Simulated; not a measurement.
# C2H5AlZn: the cost of one run

Computed with an electronic-structure code, Gaussian basis. Level: the settings change from run to run.

## Step 1: The geometry

The structure was relaxed beforehand with PBE0-D4 in a triple-zeta def2 set.

SMILES `[CH3][Al]1[CH2][Zn]1`, 9 atoms, charge 0, spin multiplicity 1.

Atoms are counted from 1 here; the program's logs count them from 0.

Bond lengths: C1–Al2 1.951 Å, C1–H5 1.092 Å, C1–H6 1.095 Å, C1–H7 1.095 Å, Al2–C3 1.894 Å, Al2–Zn4 2.470 Å, C3–Zn4 2.218 Å, C3–H8 1.101 Å, C3–H9 1.096 Å. Angles: Al2–C1–H5 112.2°, Al2–C1–H6 110.3°, Al2–C1–H7 110.1°, H5–C1–H6 108.2°, H5–C1–H7 107.6°, H6–C1–H7 108.2°, C1–Al2–C3 138.9°, C1–Al2–Zn4 133.8°, C3–Al2–Zn4 59.4°, Al2–C3–Zn4 73.3°, Al2–C3–H8 114.4°, Al2–C3–H9 122.9°, Zn4–C3–H8 82.6°, Zn4–C3–H9 148.5°, H8–C3–H9 109.2°, Al2–Zn4–C3 47.3°.

## Step 2: PBE0-DH/def2-TZVP

Set apart from the defaults: unrestricted orbitals.

Input file in.yaml:

```yaml
crystal:
  periodic: [false, false, false]
  atoms:
    - {symbol: C, position_ang: [-0.385235, 1.471863, -0.936899]}
    - {symbol: Al, position_ang: [0.495003, -0.106248, -0.202252]}
    - {symbol: C, position_ang: [0.311062, -1.289193, 1.265880]}
    - {symbol: Zn, position_ang: [0.234669, -2.534791, -0.567442]}
    - {symbol: H, position_ang: [0.268803, 2.036330, -1.605476]}
    - {symbol: H, position_ang: [-0.707249, 2.138397, -0.130062]}
    - {symbol: H, position_ang: [-1.269682, 1.176308, -1.510115]}
    - {symbol: H, position_ang: [1.203581, -1.899452, 1.471754]}
    - {symbol: H, position_ang: [-0.150942, -0.993224, 2.214600]}
basis:
  gaussian: {orbitals: def2-TZVP}
magnetization: {spin_polarized: true, initial_magnetization: 0}
hamiltonian: {xc: {name: PBE0-DH}}
```

Command:

```
> dft run in.yaml --threads 4 --pin off --events-out ev --progress --plain --max-ram 10444MiB
```

Q: Estimate wall time and peak memory on 4 threads of Arm Neoverse V1, shared host.

About 20 s, with a peak of 0.61 GiB.
